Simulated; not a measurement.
**ReF3 (ReO3 type): the equilibrium volume**

At what volume is ReF3 (ReO3 type) free of pressure? The cell was built by placing the elements on the sites of a structure type; the runs don't test whether it is the stable form.

Method: DFT PBE, scalar-relativistic, plane waves, PAW.

1 further run of the same task is left out (it didn't finish). Runs told in other sessions of the task aren't counted.

## Step 1: The starting structure

Symmetry: Pm-3m, No. 221, cubic system. Conventional cell: a = 3.920 Å, b = 3.920 Å, c = 3.920 Å, α = 90.00°, β = 90.00°, γ = 90.00°. Re (site symmetry m-3m) is surrounded by 6 F at 1.96 Å. F (site symmetry 4/mmm) has 2 Re at 1.96 Å in its first shell of neighbours.

As a file:

```
CELL_PARAMETERS angstrom
3.92000 0.00000 0.00000
0.00000 3.92000 0.00000
0.00000 0.00000 3.92000
ATOMIC_POSITIONS crystal
Re 0.00000 0.00000 0.00000
F 0.50000 0.00000 0.00000
F 0.00000 0.00000 0.50000
F 0.00000 0.50000 0.00000
```

The moments start at Re 2.00 μB.

## Step 2: The first run

The input, input.yaml:

```yaml
crystal:
  lattice:
    - [3.92, 0.0, 0.0]
    - [0.0, 3.92, 0.0]
    - [0.0, 0.0, 3.92]
  atoms:
    - { symbol: Re, position: [0.0, 0.0, 0.0], spin: 2.0 }
    - { symbol: F, position: [0.5, 0.0, 0.0] }
    - { symbol: F, position: [0.0, 0.0, 0.5] }
    - { symbol: F, position: [0.0, 0.5, 0.0] }
basis:
  ecutwfc: 420
  ecutrho_ratio: 4
kpoints:
  mp_grid: { grid: [10, 10, 10] }
hamiltonian:
  xc: pbe
scf:
  occupations: { method: gaussian, width: 0.05 }
output:
  forces: true
  stress: true
  eigenvalues: true
  populations: true
magnetization:
  spin_polarized: true
```

Launch:

```bash
dft run input.yaml --threads 2 --pin off --max-ram 2662MiB --backend cpu --events-out ev --progress --plain --runs-dir out
```

The program printed, shortened:

```text
Warning: RAYON_NUM_THREADS=2 ignored (pool sized by the plan → 2); use --threads N
[...]
Pseudopotentials: kind: paw
Pseudopotential: Re, paw, valence charge 15, recommended cutoff 420 eV (normal), Re.paw
Pseudopotential: F, paw, valence charge 7, recommended cutoff 420 eV (normal), F.paw
Functional definition: PBE
[...]
Crystal: 4 atoms, lattice volume = 60.236 Å³
Basis set: ecut = 420 eV, 1189 PW (Γ), exchange–correlation on 54×54×54 points (8 copies of the dense FFT grid, shifted against one another)
Bands: 23, of which v1, the nominal top of the filled ones, is band 18 counted from 1 (17 counted from 0)
Symmetry: 48 space group operations
Space group: Pm-3m (ITA 221), of the structure as read, at distance tolerance 3.9e-5 Å
Magnetic group: BNS 221.92 (UNI 1594), of the structure as read, at distance tolerance 3.9e-5 Å
k-points: 56 of 1000
[...]
Starting moments: Σ|m| = 2 μB on 1 of 4 sites
[...]
SCF iter   1: F=—  HF=-13291.837281 eV  |F-HF|=—  |Δ(HF+E_count)|=         —  Δρ=7.52e-2 (↑6.19e-2 ↓7.52e-2)  dr2=9.72e0  dr2_m=2.03e-1  M=1.124 μB ∫|m|=1.144 μB  β_m=0.30  ethr=3.10e-3  ⟨swp⟩=6.1  Hψ=11509  notcnv=0
[...]
SCF iter  11: F=-13290.088208 eV  HF=-13290.088208 eV  |F-HF|=3.64e-12  |Δ(HF+E_count)|=  6.18e-11  Δρ=2.37e-7 (↑2.13e-7 ↓2.37e-7)  dr2=3.24e-11  dr2_m=3.50e-12  M=1.487 μB ∫|m|=1.497 μB  ethr=1.55e-11  ⟨swp⟩=3.5  Hψ=8144  notcnv=0
[...]
SCF converged after 11 iterations
Magnetization: 1.4865 μB (18.7433 up, 17.2567 down)
Absolute magnetization: 1.4984 μB (∫|ρ↑−ρ↓|, with the PAW one-centre terms)
Spin contamination: 0.0012 ħ² per cell (⟨S²⟩ above its minimum at these occupations)
Per-site moments (μB) at R_I (Å): [(0.7057324092733019, 0.8085), (0.0737332760339156, 0.8085), (0.07373327603391594, 0.8085), (0.073733276033916, 0.8085)]
Free energy (F): -13290.088208 eV
[...]
E sigma→0 (E₀):  -13290.085661 eV
Entropy (-TS):   -0.005095 eV (-1.274 meV/atom)
Fermi energy:    8.429087 eV
[...]
--- Forces (eV/Å), atoms counted from 1 ---
  atom   1  Re    -0.00000000     0.00000000     0.00000000
  atom   2  F      0.00000000    -0.00000000     0.00000000
  atom   3  F      0.00000000     0.00000000    -0.00000000
  atom   4  F      0.00000000    -0.00000000     0.00000000
[...]
--- Stress (GPa, compression-positive) ---
       15.263665      -0.000000       0.000000
        0.000000      15.263665       0.000000
        0.000000      -0.000000      15.263665
  P = ⅓ Tr σ = 15.2637 GPa (152.637 kbar)
--- Band table (eV; the first three rows and the last of 112) ---
  k-point 0 ↑: bands = ["-73.2018", "-35.3438", "-35.3438", "-35.3438", "-19.0153", "-18.6017", "-18.6017", "-0.6051", "-0.6051", "-0.6051", "0.8884", "0.8884", "0.8884", "0.9624", "0.9624", "0.9624", "5.9587", "5.9587", "5.9587", "9.0547", "9.0547", "9.4181", "16.7749"]
[...]
--- Löwdin populations: 4 sites ---
  site symbol       q [e]    m [muB]
     0     Re     13.6430     1.2401
     1      F      7.4126     0.0744
     2      F      7.4126     0.0744
     3      F      7.4126     0.0744
  spilling = 0.003312 (of n_electrons = 36.000000)
```

Wall time 5.6 s (2 threads of Arm Neoverse V2, shared host); peak memory 0.4 GiB.

Read off: volume 15.059 Å³/atom, pressure 15.26 GPa, a metal on this mesh, spin moments in the atoms' spheres Re 0.71; F 0.07 μB.

## Step 3: Next volume: 16.591 Å³/atom

Edit input.yaml of step 2 so:

```diff
@@ -2,7 +2,7 @@
   lattice:
-    - [3.92, 0.0, 0.0]
-    - [0.0, 3.92, 0.0]
-    - [0.0, 0.0, 3.92]
+    - [4.0486923245, 0.0, 0.0]
+    - [0.0, 4.0486923245, 0.0]
+    - [0.0, 0.0, 4.0486923245]
   atoms:
-    - { symbol: Re, position: [0.0, 0.0, 0.0], spin: 2.0 }
+    - { symbol: Re, position: [0.0, 0.0, 0.0], spin: 0.78 }
     - { symbol: F, position: [0.5, 0.0, 0.0] }
```

Launch:

```bash
dft run input.yaml --threads 2 --pin off --max-ram 2662MiB --backend cpu --events-out ev --progress --plain --runs-dir out
```

The program printed:

```text
Warning: RAYON_NUM_THREADS=2 ignored (pool sized by the plan → 2); use --threads N
Engine: dft, aarch64-unknown-linux-gnu
Pseudopotentials: kind: paw
Pseudopotential: Re, paw, valence charge 15, recommended cutoff 420 eV (normal), Re.paw
Pseudopotential: F, paw, valence charge 7, recommended cutoff 420 eV (normal), F.paw
Functional definition: PBE
  parameter kappa = 0.804
  parameter beta = 0.06672455060314922
  exchange = pbe_x(kappa = kappa, mu = beta*pi^2/3)
  correlation = pbe_c(beta = beta)
Crystal: 4 atoms, lattice volume = 66.366 Å³
Basis set: ecut = 420 eV, 1309 PW (Γ), exchange–correlation on 60×60×60 points (8 copies of the dense FFT grid, shifted against one another)
Bands: 23, of which v1, the nominal top of the filled ones, is band 18 counted from 1 (17 counted from 0)
Symmetry: 48 space group operations
Space group: Pm-3m (ITA 221), of the structure as read, at distance tolerance 4.0e-5 Å
Magnetic group: BNS 221.92 (UNI 1594), of the structure as read, at distance tolerance 4.0e-5 Å
k-points: 56 of 1000
Non-local potential: Re, projectors of the file, l = 0: 3, l = 1: 2, l = 2: 2, l = 3: 1
Non-local potential: F, projectors of the file, l = 0: 2, l = 1: 2, l = 2: 1
PAW form: soft (Blöchl's): semilocal exchange-correlation on the pseudo side does not see the compensation charge
PAW one-centre angular grid: Re, 590 points (default); XC on 64 Gauss nodes
PAW one-centre angular grid: F, 110 points (default); XC on 64 Gauss nodes
Initial density: superposition of atomic densities (chi_scale 0.1, normalization cell, long waves kept (reshape's long-wave potential 0.03 eV rms))
Starting moments: Σ|m| = 0.78 μB on 1 of 4 sites
Initial wavefunctions: pseudopotential atomic-orbital guess
Functional: x = pbe(κ = 0.804, μ = 0.2195149727645171), c = pbe(β = 0.06672455060314922)
SCF iter   1: F=—  HF=-13292.222514 eV  |F-HF|=—  |Δ(HF+E_count)|=         —  Δρ=6.86e-2 (↑6.86e-2 ↓6.72e-2)  dr2=1.09e1  dr2_m=2.95e-2  M=0.785 μB ∫|m|=0.794 μB  β_m=0.30  ethr=3.10e-3  ⟨swp⟩=6.1  Hψ=11567  notcnv=0
Mixer restart at iter 1: flushing history
preconditioner: auto → none  [metal: Δε(μ)=0.002 eV  Ē_g=12.702 eV  σ=0.050 eV  W_gap=0.02  n_scr=18 (ndim 8)  ℏωp=24.1 eV  f_vac=0.257  D(μ)=3.86/eV (n_scr^D=32)  sad-step TF]
SCF iter   2: F=—  HF=-13291.043099 eV  |F-HF|=—  |Δ(HF+E_count)|=    1.18e0  Δρ=3.82e-2 (↑3.82e-2 ↓3.45e-2)  dr2=3.50e0  dr2_m=1.58e-2  M=0.753 μB ∫|m|=0.761 μB  β_m=0.45  ethr=3.10e-3  ⟨swp⟩=3.2  Hψ=5573  notcnv=0  defer=61
SCF iter   3: F=—  HF=-13290.349306 eV  |F-HF|=—  |Δ(HF+E_count)|=   6.94e-1  Δρ=2.12e-2 (↑2.12e-2 ↓1.23e-2)  dr2=8.63e-2  dr2_m=1.48e-1  M=1.463 μB ∫|m|=1.469 μB  β_m=0.52  ethr=3.10e-3  ⟨swp⟩=3.0  Hψ=6118  notcnv=0  defer=60
SCF iter   4: F=—  HF=-13290.394167 eV  |F-HF|=—  |Δ(HF+E_count)|=   4.49e-2  Δρ=1.47e-2 (↑1.47e-2 ↓1.28e-2)  dr2=1.20e-2  dr2_m=1.09e-1  M=1.776 μB ∫|m|=1.785 μB  β_m=0.76  ethr=2.40e-4  ⟨swp⟩=2.7  Hψ=5058  notcnv=0  defer=53
SCF iter   5: F=—  HF=-13290.411675 eV  |F-HF|=—  |Δ(HF+E_count)|=   1.75e-2  Δρ=5.84e-3 (↑5.50e-3 ↓5.84e-3)  dr2=1.58e-2  dr2_m=1.26e-2  M=1.948 μB ∫|m|=1.963 μB  β_m=0.68  ethr=3.33e-5  ⟨swp⟩=2.0  Hψ=5120  notcnv=0  defer=56
SCF iter   6: F=—  HF=-13290.405422 eV  |F-HF|=—  |Δ(HF+E_count)|=         —  Δρ=1.04e-3 (↑9.10e-4 ↓1.04e-3)  dr2=1.39e-3  dr2_m=8.94e-5  M=1.995 μB ∫|m|=2.013 μB  β_m=0.68  ethr=3.33e-5  ⟨swp⟩=2.5  Hψ=5447  notcnv=0  defer=52
Mixer restart at iter 6: flushing history
SCF iter   7: F=—  HF=-13290.404858 eV  |F-HF|=—  |Δ(HF+E_count)|=   5.64e-4  Δρ=8.43e-4 (↑8.43e-4 ↓8.03e-4)  dr2=1.05e-3  dr2_m=1.71e-5  M=1.997 μB ∫|m|=2.015 μB  β_m=0.56  ethr=3.86e-6  ⟨swp⟩=2.0  Hψ=4420  notcnv=0  defer=52
SCF iter   8: F=—  HF=-13290.404929 eV  |F-HF|=—  |Δ(HF+E_count)|=   7.14e-5  Δρ=1.86e-4 (↑1.86e-4 ↓1.61e-4)  dr2=2.58e-5  dr2_m=8.94e-6  M=1.997 μB ∫|m|=2.015 μB  β_m=0.69  ethr=2.91e-6  ⟨swp⟩=2.0  Hψ=3866  notcnv=0  defer=52
SCF iter   9: F=—  HF=-13290.406310 eV  |F-HF|=—  |Δ(HF+E_count)|=   1.38e-3  Δρ=6.24e-5 (↑6.07e-5 ↓6.24e-5)  dr2=4.63e-6  dr2_m=8.96e-7  M=1.997 μB ∫|m|=2.015 μB  β_m=0.84  ethr=7.17e-8  ⟨swp⟩=2.0  Hψ=4489  notcnv=0  defer=52
SCF iter  10: F=—  HF=-13290.406322 eV  |F-HF|=—  |Δ(HF+E_count)|=   1.20e-5  Δρ=1.67e-5 (↑1.67e-5 ↓1.29e-5)  dr2=3.01e-7  dr2_m=3.30e-8  M=1.997 μB ∫|m|=2.015 μB  β_m=0.76  ethr=1.29e-8  ⟨swp⟩=2.0  Hψ=4488  notcnv=0  defer=52
SCF iter  11: F=—  HF=-13290.406322 eV  |F-HF|=—  |Δ(HF+E_count)|=   9.89e-8  Δρ=3.41e-6 (↑3.33e-6 ↓3.41e-6)  dr2=6.45e-9  dr2_m=1.27e-9  M=1.997 μB ∫|m|=2.015 μB  β_m=0.71  ethr=8.35e-10  ⟨swp⟩=2.0  Hψ=4571  notcnv=0  defer=52
SCF iter  12: F=-13290.406322 eV  HF=-13290.406322 eV  |F-HF|=2.18e-9  |Δ(HF+E_count)|=   1.25e-8  Δρ=1.83e-6 (↑1.83e-6 ↓1.40e-6)  dr2=4.14e-9  dr2_m=1.07e-10  M=1.997 μB ∫|m|=2.015 μB  ethr=1.79e-11  ⟨swp⟩=3.4  Hψ=8471  notcnv=0
SCF 1 converged in 12 iterations: F = -13290.406322 eV  dr2 = 4.14e-9
SCF converged after 12 iterations
Magnetization: 1.9972 μB (18.9986 up, 17.0014 down)
Absolute magnetization: 2.0180 μB (∫|ρ↑−ρ↓|, with the PAW one-centre terms)
Spin contamination: 0.0020 ħ² per cell (⟨S²⟩ above its minimum at these occupations)
Per-site moments (μB) at R_I (Å): [(1.0161569374797514, 0.835042791928125), (0.09158500347438155, 0.835042791928125), (0.09158500347438135, 0.835042791928125), (0.09158500347438188, 0.835042791928125)]
Free energy (F): -13290.406322 eV
Harris-Foulkes:  -13290.406322 eV  (|F-HF|=2.18e-9)
Internal energy: -13290.403031 eV  (E = F + TS)
E sigma→0 (E₀):  -13290.404677 eV
Entropy (-TS):   -0.003290 eV (-0.823 meV/atom)
Fermi energy:    6.838183 eV
--- Per-component energies (eV) ---
  E_band       = -476.457410
  E_kinetic    = 1155.348764
  E_local      = -4103.386056  (includes V_loc(G=0)·N_el)
  E_nonlocal   = 275.276207
  E_hartree    = 1570.689325
  E_xc         = -637.245965
  E_vxc        = -602.982113  (∫ρ·V_xc dr)
  E_paw        = -9262.100647  (= ΣΔE_a)
  E_vpaw       = -342.099233  (= ΣTr[D̂ρ^β])
  E_aug_tail   = 0.006248  (compensation charges beyond the density's cutoff)
  E_ewald      = -2288.990907
  E_smearing   = -0.003290  (= −TS)
  E_closure    = -0.000000  (closes the sum)
  Σ components = -13290.406322   (vs F -13290.406322, Δ=0.00e0)
--- Forces (eV/Å), atoms counted from 1 ---
  atom   1  Re    -0.00000000    -0.00000000     0.00000000
  atom   2  F      0.00000000    -0.00000000     0.00000000
  atom   3  F      0.00000000     0.00000000     0.00000000
  atom   4  F      0.00000000     0.00000000    -0.00000000
  max |Σ_I F_I| component: 2.13e-29 eV/Å
--- Stress (GPa, compression-positive) ---
        2.078911      -0.000000       0.000000
        0.000000       2.078911       0.000000
        0.000000       0.000000       2.078911
  P = ⅓ Tr σ = 2.0789 GPa (20.789 kbar)
--- Band table (eV; the first three rows and the last of 112) ---
  k-point 0 ↑: bands = ["-74.8784", "-36.9542", "-36.9542", "-36.9542", "-19.6552", "-19.2889", "-19.2889", "-1.4881", "-1.4881", "-1.4881", "0.0466", "0.0466", "0.0466", "0.1367", "0.1367", "0.1367", "4.4468", "4.4468", "4.4468", "7.0299", "7.0299", "7.9154", "14.5026"]
  k-point 1 ↑: bands = ["-74.8784", "-36.9582", "-36.9541", "-36.9541", "-19.6346", "-19.2885", "-19.2657", "-1.7040", "-1.4796", "-1.4796", "-0.0621", "-0.0116", "-0.0116", "0.1055", "0.1055", "0.1270", "4.4500", "4.5894", "4.5894", "7.0325", "7.2924", "8.1013", "14.4112"]
  k-point 2 ↑: bands = ["-74.8784", "-36.9686", "-36.9539", "-36.9539", "-19.5911", "-19.2874", "-19.1926", "-2.2781", "-1.4539", "-1.4539", "-0.2454", "-0.2179", "-0.2179", "0.0940", "0.0940", "0.1011", "4.4581", "4.9474", "4.9474", "7.0394", "7.7052", "8.7909", "14.0211"]
  k-point 55 ↓: bands = ["-74.0889", "-35.9769", "-35.9769", "-35.9769", "-18.7557", "-18.7557", "-18.7557", "-3.6325", "-3.3503", "-3.3503", "-1.5157", "-1.5157", "-1.5157", "0.9177", "0.9177", "0.9177", "8.1355", "8.1355", "8.1355", "11.9416", "11.9416", "13.1287", "15.6310"]
--- Löwdin populations: 4 sites ---
  site symbol       q [e]    m [muB]
     0     Re     13.5490     1.6877
     1      F      7.4434     0.0932
     2      F      7.4434     0.0932
     3      F      7.4434     0.0932
  spilling = 0.003353 (of n_electrons = 36.000000)
```

Run time: 6.4 s. Hardware: 2 threads of Arm Neoverse V2, shared host; peak memory 0.42 GiB.

Result: volume 16.591 Å³/atom, pressure 2.08 GPa, metallic, spin moments in the atoms' spheres Re 1.02; F 0.09 μB.

[end of part 1 of 2]
